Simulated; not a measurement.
# B2PLYP/def2-SVP run of BGeH4Cl (SMILES Cl[BH][GeH3])

Aim: the vertical ionisation energy of BGeH4Cl at B2PLYP/def2-SVP, from 2 runs. 

The results are computed with an electronic-structure code.

59 further runs of the same task are left out: 59 set aside as unsound or not needed. Runs told in other sessions of the task aren't counted.

## 1. Starting point

BGeH4Cl has 7 atoms, charge 0, and is taken as a singlet. SMILES: `Cl[BH][GeH3]`. Geometry: relaxed at PBE0-D4/def2-TZVP.

Bond lengths: Cl1–B2 1.738 Å, B2–Ge3 2.066 Å, B2–H4 1.193 Å, Ge3–H5 1.539 Å, Ge3–H6 1.539 Å, Ge3–H7 1.537 Å. Angles: Cl1–B2–Ge3 119.4°, Cl1–B2–H4 116.1°, Ge3–B2–H4 124.5°, B2–Ge3–H5 109.7°, B2–Ge3–H6 109.9°, B2–Ge3–H7 112.6°, H5–Ge3–H6 107.5°, H5–Ge3–H7 108.4°, H6–Ge3–H7 108.5°.

## 2. The energy at B2PLYP/def2-SVP

Contents of run.yaml:

```yaml
crystal:
  periodic: [false, false, false]
  atoms:
    - {symbol: Cl, position_ang: [-1.976000, -1.523900, 0.066800]}
    - {symbol: B, position_ang: [-0.280900, -1.157900, 0.180500]}
    - {symbol: Ge, position_ang: [0.359600, 0.783200, -0.117500]}
    - {symbol: H, position_ang: [0.439400, -2.075400, 0.430000]}
    - {symbol: H, position_ang: [-0.028000, 1.247000, -1.533300]}
    - {symbol: H, position_ang: [-0.333800, 1.724000, 0.884000]}
    - {symbol: H, position_ang: [1.881000, 0.935000, 0.043800]}
basis:
  gaussian: {orbitals: def2-SVP}
hamiltonian: {xc: {name: B2PLYP}}
correlation: {frozen_orbitals: {B: 1, Cl: 5, Ge: 9, H: 0}}
accuracy: high
output: {orbitals: {seedname: orbitals}}
```

Command:

```
$ dft run run.yaml --threads 1 --pin off --max-ram 2610MiB --events-out events.jsonl --progress --plain --runs-dir runs
```

Log:

```text
Warning: RAYON_NUM_THREADS=1 ignored (pool sized by the plan → 1); use --threads N
Functional definition: B2PLYP
  name "B2PLYP"
  parameter a = 0.53
  parameter c = 0.27
  exchange = (1 - a)*b88_x + a*exact_x
  correlation = (1 - c)*lyp_c + c*(mp2_os + mp2_ss)
1778 factors; integrals over basis functions are off by at most 4.7e-9 eV
mean field evaluation 1: about -69751.1213 eV, gradient 1.1e1 eV
mean field evaluation 2: about -69751.3336 eV, gradient 1.1e1 eV
mean field evaluation 4: about -69751.6350 eV, gradient 1.6e0 eV
mean field evaluation 8: about -69751.6394 eV, gradient 3.6e-2 eV
mean field evaluation 16: about -69751.6394 eV, gradient 9.7e-6 eV
mean field -69751.63944733 eV, -2563.3254703302 hartree, gradient 4.2e-8 eV, S^2 0.000000; 0 other end points of the search recorded, 0 dependent functions left out
15 core orbitals not correlated: weight in the atoms' cores, before any rotation towards them, 1.000 or more for the frozen orbitals, at most 0.000 for the correlated occupied ones
reference -69751.63947206 eV, -2563.3254712389 hartree; 14, 14 occupied and 55, 55 virtual orbitals, 1778 factors
second order -15.10775178 eV of doubles, -0.00000000 eV of singles
Total energy: -69755.71856504 eV, -2563.4753751410 hartree
```

Run time: 11 s. Hardware: 1 thread of Arm Neoverse V2, shared host; peak memory 0.28 GiB.

## 3. The doublet cation

Contents of molecule.yaml:

```yaml
crystal:
  periodic: [false, false, false]
  atoms:
    - {symbol: Cl, position_ang: [-1.976000, -1.523900, 0.066800]}
    - {symbol: B, position_ang: [-0.280900, -1.157900, 0.180500]}
    - {symbol: Ge, position_ang: [0.359600, 0.783200, -0.117500]}
    - {symbol: H, position_ang: [0.439400, -2.075400, 0.430000]}
    - {symbol: H, position_ang: [-0.028000, 1.247000, -1.533300]}
    - {symbol: H, position_ang: [-0.333800, 1.724000, 0.884000]}
    - {symbol: H, position_ang: [1.881000, 0.935000, 0.043800]}
basis:
  gaussian:
    orbitals: def2-SVP
total_charge: 1
magnetization:
  spin_polarized: true
  initial_magnetization: 1
hamiltonian:
  xc: {name: B2PLYP}
correlation:
  frozen_orbitals: {B: 1, Cl: 5, Ge: 9, H: 0}
accuracy: high
output: {orbitals: {seedname: orbitals}}
```

Command:

```
$ dft run molecule.yaml --threads 1 --pin off --max-ram 2610MiB --events-out events.jsonl --progress --plain --runs-dir runs
```

Log:

```text
Warning: RAYON_NUM_THREADS=1 ignored (pool sized by the plan → 1); use --threads N
[... 6 set-up lines as earlier in the session ...]
1779 factors; integrals over basis functions are off by at most 4.7e-9 eV
mean field evaluation 1: about -69741.0302 eV, gradient 9.8e0 eV
mean field evaluation 2: about -69741.0614 eV, gradient 9.7e0 eV
mean field evaluation 4: about -69741.5841 eV, gradient 2.0e0 eV
mean field evaluation 8: about -69741.6098 eV, gradient 7.5e-2 eV
mean field evaluation 16: about -69741.6100 eV, gradient 4.1e-4 eV
mean field evaluation 32: about -69741.6100 eV, gradient 5.7e-8 eV
mean field -69741.60997869 eV, -2562.9568941559 hartree, gradient 5.7e-8 eV, S^2 0.757117; 0 other end points of the search recorded, 0 dependent functions left out
15 core orbitals not correlated: weight in the atoms' cores, before any rotation towards them, 1.000 or more for the frozen orbitals, at most 0.000 for the correlated occupied ones
reference -69741.61000392 eV, -2562.9568950828 hartree; 14, 13 occupied and 55, 56 virtual orbitals, 1779 factors
second order -15.04403612 eV of doubles, -0.00000000 eV of singles
Total energy: -69745.67189367 eV, -2563.1061667779 hartree
```

Run time: 17 s. Hardware: 1 thread of Arm Neoverse V2, shared host; peak memory 0.41 GiB.

## 4. Summary of results

Level: B2PLYP/def2-SVP, 15 core orbitals frozen.

| quantity | value |
| --- | --- |
| singlet BGeH4Cl: total energy | -2563.47538 Eh |
| singlet BGeH4Cl: HOMO energy (SCF part's orbitals) | -8.93 eV |
| singlet BGeH4Cl: LUMO energy (SCF part's orbitals) | -0.71 eV |
| singlet BGeH4Cl: HOMO–LUMO gap (SCF part's orbitals) | 8.22 eV |
| doublet cation: total energy | -2563.10617 Eh |
| doublet cation: HOMO energy (SCF part's orbitals) (highest over α and β) | -16.09 eV |
| doublet cation: LUMO energy (SCF part's orbitals) (lowest over α and β) | -11.12 eV |
| doublet cation: ⟨S²⟩ | 0.757 |
| vertical ionisation energy (to the doublet cation) | 10.047 eV |

**Reading.** The vertical ionisation energy comes to 10.05 eV (969 kJ/mol). −ε(HOMO) before ionisation, 8.93 eV, is 1.11 eV below this ionisation energy.
